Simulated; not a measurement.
**N started on a C site in zincblende SiC, 128 atoms, charge −1**

Aim: let the atoms about the defect relax, then find its formation energy and its levels in the gap by PBEsol, HSE06 and r²SCAN.

Program: an electronic-structure code, PAW, plane waves. These are calculated values, not measurements.

**1. The starting cell**

128 atoms (64 Si, 63 C, 1 N); a = 12.323 Å, b = 12.323 Å, c = 12.323 Å, α = 60.00°, β = 60.00°, γ = 60.00°. All atoms were shaken off their sites by about 0.02 Å along each axis; atoms next to an added one may be pushed further to make room. Defect site 1: (0.562, 0.562, 0.562).

Plan of the steps: (2) PBEsol relaxation at the single k point (¼, ¼, ¼), on 1 × NVIDIA GB200 with 8 threads of Arm Neoverse-V2; (3) HSE06 single point at the single k point (¼, ¼, ¼), on 1 × NVIDIA GB200 with 8 threads of Arm Neoverse-V2; (4) r²SCAN single point at the single k point (¼, ¼, ¼), on 1 × NVIDIA GB200 with 8 threads of Arm Neoverse-V2.

**2. Relaxing the atoms with PBEsol**

The input, in.yaml:

```yaml
crystal:
  lattice:
    - [0.000000, 8.713706, 8.713706]
    - [8.713706, 0.000000, 8.713706]
    - [8.713706, 8.713706, 0.000000]
  atoms:
    - { symbol: Si, position: [0.002482, 0.999399, 0.998884] }
    - { symbol: Si, position: [0.498550, 0.997111, 0.004177] }
    - { symbol: Si, position: [0.000055, 0.502208, 0.997685] }
    - { symbol: Si, position: [0.002499, 0.000400, 0.500473] }
    - { symbol: Si, position: [0.251446, 0.248833, 0.252860] }
    - { symbol: Si, position: [0.499194, 0.497416, 0.999703] }
    - { symbol: Si, position: [0.499795, 0.999117, 0.501483] }
    - { symbol: Si, position: [0.750575, 0.250254, 0.250873] }
    - { symbol: Si, position: [0.000292, 0.499200, 0.498499] }
    - { symbol: Si, position: [0.248689, 0.748217, 0.252795] }
    - { symbol: Si, position: [0.247845, 0.252510, 0.748901] }
    - { symbol: Si, position: [0.500649, 0.500283, 0.501599] }
    - { symbol: Si, position: [0.750808, 0.749321, 0.251487] }
    - { symbol: Si, position: [0.750737, 0.253405, 0.746557] }
    - { symbol: Si, position: [0.245915, 0.751791, 0.748993] }
    - { symbol: Si, position: [0.752124, 0.750053, 0.746439] }
    - { symbol: Si, position: [0.000691, 0.998648, 0.250278] }
    - { symbol: Si, position: [0.250955, 0.249891, 0.998684] }
    - { symbol: Si, position: [0.499121, 0.001842, 0.247910] }
    - { symbol: Si, position: [0.750157, 0.248464, 0.998363] }
    - { symbol: Si, position: [0.996730, 0.502479, 0.251373] }
    - { symbol: Si, position: [0.248938, 0.748266, 0.002237] }
    - { symbol: Si, position: [0.998851, 0.000344, 0.750835] }
    - { symbol: Si, position: [0.249441, 0.250230, 0.500843] }
    - { symbol: Si, position: [0.501225, 0.497640, 0.251618] }
    - { symbol: Si, position: [0.752386, 0.749198, 0.999750] }
    - { symbol: Si, position: [0.503297, 0.998349, 0.750650] }
    - { symbol: Si, position: [0.752492, 0.249700, 0.499815] }
    - { symbol: Si, position: [0.998546, 0.497142, 0.755215] }
    - { symbol: Si, position: [0.250876, 0.751327, 0.498483] }
    - { symbol: Si, position: [0.499032, 0.496936, 0.750259] }
    - { symbol: Si, position: [0.750884, 0.748841, 0.499582] }
    - { symbol: Si, position: [0.997528, 0.252743, 0.002756] }
    - { symbol: Si, position: [0.251427, 0.000972, 0.249994] }
    - { symbol: Si, position: [0.501859, 0.248284, 0.999681] }
    - { symbol: Si, position: [0.749627, 0.996958, 0.250698] }
    - { symbol: Si, position: [0.001347, 0.748373, 0.000571] }
    - { symbol: Si, position: [0.000441, 0.249737, 0.496501] }
    - { symbol: Si, position: [0.247010, 0.502860, 0.248097] }
    - { symbol: Si, position: [0.499937, 0.750335, 0.997850] }
    - { symbol: Si, position: [0.247940, 0.997229, 0.753260] }
    - { symbol: Si, position: [0.502109, 0.248403, 0.498197] }
    - { symbol: Si, position: [0.749097, 0.502537, 0.248724] }
    - { symbol: Si, position: [0.750422, 0.000223, 0.749254] }
    - { symbol: Si, position: [0.001299, 0.751195, 0.495902] }
    - { symbol: Si, position: [0.249397, 0.500343, 0.748801] }
    - { symbol: Si, position: [0.499440, 0.749342, 0.501786] }
    - { symbol: Si, position: [0.747702, 0.499506, 0.748926] }
    - { symbol: Si, position: [0.250625, 0.998892, 0.001682] }
    - { symbol: Si, position: [0.748696, 0.998935, 0.999922] }
    - { symbol: Si, position: [0.002579, 0.252818, 0.246903] }
    - { symbol: Si, position: [0.253645, 0.497432, 0.001881] }
    - { symbol: Si, position: [0.253055, 0.998110, 0.498686] }
    - { symbol: Si, position: [0.498554, 0.249301, 0.249009] }
    - { symbol: Si, position: [0.748647, 0.498836, 0.000979] }
    - { symbol: Si, position: [0.750197, 0.001169, 0.497704] }
    - { symbol: Si, position: [0.002918, 0.749499, 0.247239] }
    - { symbol: Si, position: [0.999708, 0.247643, 0.751882] }
    - { symbol: Si, position: [0.250631, 0.500810, 0.499204] }
    - { symbol: Si, position: [0.502165, 0.752063, 0.247409] }
    - { symbol: Si, position: [0.502457, 0.249618, 0.748854] }
    - { symbol: Si, position: [0.749798, 0.500398, 0.499322] }
    - { symbol: Si, position: [0.999335, 0.751000, 0.748268] }
    - { symbol: Si, position: [0.499194, 0.747395, 0.750780] }
    - { symbol: C, position: [0.063406, 0.061463, 0.062884] }
    - { symbol: C, position: [0.560736, 0.059626, 0.060986] }
    - { symbol: C, position: [0.064554, 0.560726, 0.060741] }
    - { symbol: C, position: [0.062246, 0.059624, 0.564660] }
    - { symbol: C, position: [0.311817, 0.313359, 0.312284] }
    - { symbol: C, position: [0.566793, 0.562055, 0.061955] }
    - { symbol: C, position: [0.564901, 0.063998, 0.559654] }
    - { symbol: C, position: [0.812204, 0.313955, 0.309007] }
    - { symbol: C, position: [0.062219, 0.558993, 0.564508] }
    - { symbol: C, position: [0.310524, 0.812065, 0.313093] }
    - { symbol: C, position: [0.313748, 0.314486, 0.811633] }
    - { symbol: C, position: [0.811590, 0.816859, 0.308844] }
    - { symbol: C, position: [0.811317, 0.311915, 0.817039] }
    - { symbol: C, position: [0.310413, 0.815843, 0.812638] }
    - { symbol: C, position: [0.810611, 0.813037, 0.809150] }
    - { symbol: C, position: [0.062638, 0.061350, 0.314319] }
    - { symbol: C, position: [0.314834, 0.314288, 0.061258] }
    - { symbol: C, position: [0.563192, 0.062230, 0.311213] }
    - { symbol: C, position: [0.814205, 0.309527, 0.062688] }
    - { symbol: C, position: [0.063841, 0.558634, 0.313478] }
    - { symbol: C, position: [0.311322, 0.811943, 0.066473] }
    - { symbol: C, position: [0.060464, 0.063039, 0.814664] }
    - { symbol: C, position: [0.313463, 0.314238, 0.561979] }
    - { symbol: C, position: [0.564340, 0.561231, 0.311424] }
    - { symbol: C, position: [0.814765, 0.815293, 0.059622] }
    - { symbol: C, position: [0.560466, 0.062125, 0.813120] }
    - { symbol: C, position: [0.814407, 0.316580, 0.556617] }
    - { symbol: C, position: [0.062965, 0.562005, 0.813046] }
    - { symbol: C, position: [0.313565, 0.813292, 0.559344] }
    - { symbol: C, position: [0.562924, 0.565652, 0.808480] }
    - { symbol: C, position: [0.811839, 0.814967, 0.560987] }
    - { symbol: C, position: [0.063413, 0.311595, 0.060902] }
    - { symbol: C, position: [0.312887, 0.063578, 0.311480] }
    - { symbol: C, position: [0.566616, 0.306832, 0.060668] }
    - { symbol: C, position: [0.812279, 0.058605, 0.314359] }
    - { symbol: C, position: [0.064872, 0.808325, 0.059902] }
    - { symbol: C, position: [0.063772, 0.313167, 0.558927] }
    - { symbol: C, position: [0.312512, 0.563399, 0.313648] }
    - { symbol: C, position: [0.562528, 0.812393, 0.061626] }
    - { symbol: C, position: [0.309597, 0.062894, 0.812834] }
    - { symbol: C, position: [0.563622, 0.311909, 0.563617] }
    - { symbol: C, position: [0.808647, 0.563324, 0.313276] }
    - { symbol: C, position: [0.810957, 0.058382, 0.817057] }
    - { symbol: C, position: [0.062461, 0.813418, 0.561776] }
    - { symbol: C, position: [0.311614, 0.563199, 0.812598] }
    - { symbol: C, position: [0.561605, 0.814003, 0.560054] }
    - { symbol: C, position: [0.810852, 0.558117, 0.814011] }
    - { symbol: C, position: [0.313588, 0.059910, 0.066585] }
    - { symbol: C, position: [0.814968, 0.060083, 0.059822] }
    - { symbol: C, position: [0.060728, 0.316561, 0.312233] }
    - { symbol: C, position: [0.309870, 0.562699, 0.066465] }
    - { symbol: C, position: [0.314089, 0.064214, 0.563509] }
    - { symbol: C, position: [0.562112, 0.309018, 0.310236] }
    - { symbol: C, position: [0.815588, 0.559955, 0.062790] }
    - { symbol: C, position: [0.812295, 0.062014, 0.563030] }
    - { symbol: C, position: [0.063580, 0.807668, 0.315090] }
    - { symbol: C, position: [0.062945, 0.311528, 0.816051] }
    - { symbol: C, position: [0.311209, 0.562981, 0.562731] }
    - { symbol: C, position: [0.559179, 0.813175, 0.316210] }
    - { symbol: C, position: [0.563793, 0.310465, 0.813189] }
    - { symbol: C, position: [0.816354, 0.559670, 0.559765] }
    - { symbol: C, position: [0.062560, 0.813236, 0.811073] }
    - { symbol: C, position: [0.563552, 0.809848, 0.814187] }
    - { symbol: N, position: [0.563134, 0.560683, 0.563892] }
  symmetry: { detect: false }
kpoints:
  mp_grid: { grid: [1, 1, 1], shift: [0.25, 0.25, 0.25] }
hamiltonian:
  xc: pbesol
total_charge: -1
scf:
  occupations: { method: fermi_dirac, width: 0.01 }
relax:
  f_tol: 0.03
  max_steps: 80
  escape_saddle: false
  adjacent_minimum: "off"
output:
  forces: true
  eigenvalues: true
  populations: true
  charged_corrections: { epsilon: 9.7 }
```

Started as:

```bash
$ dft run in.yaml --threads 8 --pin off --max-ram 118750MiB --runs-dir r --events-out ev --progress --plain --backend cuda --devices 0, --max-vram 170GiB
```

After this run come: HSE06 single point; r²SCAN single point.

Before running it: what results should come out? Wanted: for each run, formation energy; host gap; top filled to lowest empty.

As calculated:

| level | time | formation energy (eV) | host gap (eV) | top filled to lowest empty (eV) |
| --- | --- | --- | --- | --- |
| PBEsol, relaxation | 4.6 s (GPU) | 0.34 | 1.19 | 0.14 |
| HSE06 | 28 s (GPU) | 1.88 | 2.23 | 0.34 |
| r²SCAN | 5.3 s (GPU) | 1.33 | 1.67 | 0.17 |

```
     quantity                             value
   relaxation  5 recorded steps, 1.94 eV gained
largest shift    0.07 Å (Si12 and others alike)
```

Relaxation gains 1.94 eV, with shifts up to 0.07 Å (Si12 and others alike). Part of this undoes the random shake of the start. The formation energy at E_F = VBM goes from 0.34 eV (PBEsol) to 1.88 eV (HSE06), as the host gap goes from 1.19 to 2.23 eV. The reservoirs are the elements' reference phases; where the defect changes the composition, the value depends on that choice. r²SCAN shows no level inside the gap that the count of atoms sharing it marks as tightly localised. A filled level lies near or above the host's conduction edge and spreads over many atoms, so that electron is band-like or shallow, not bound in a deep state; the formation energy is then not that of a true charge state of the defect. The HSE06 single point took about 5.2 times as long as the r²SCAN one on the same kind of device. The one k point lies off Γ, so the host's band edges aren't sampled; a defect level near or above the conduction edge can stay filled here though it would empty into the band on a fuller mesh. The host's edges were read at Γ, so band-like levels at this k point need not coincide with them. Finite-cell errors of some tenths of an eV remain in such numbers. The dielectric constant of 9.7 in the correction is an assumed value.
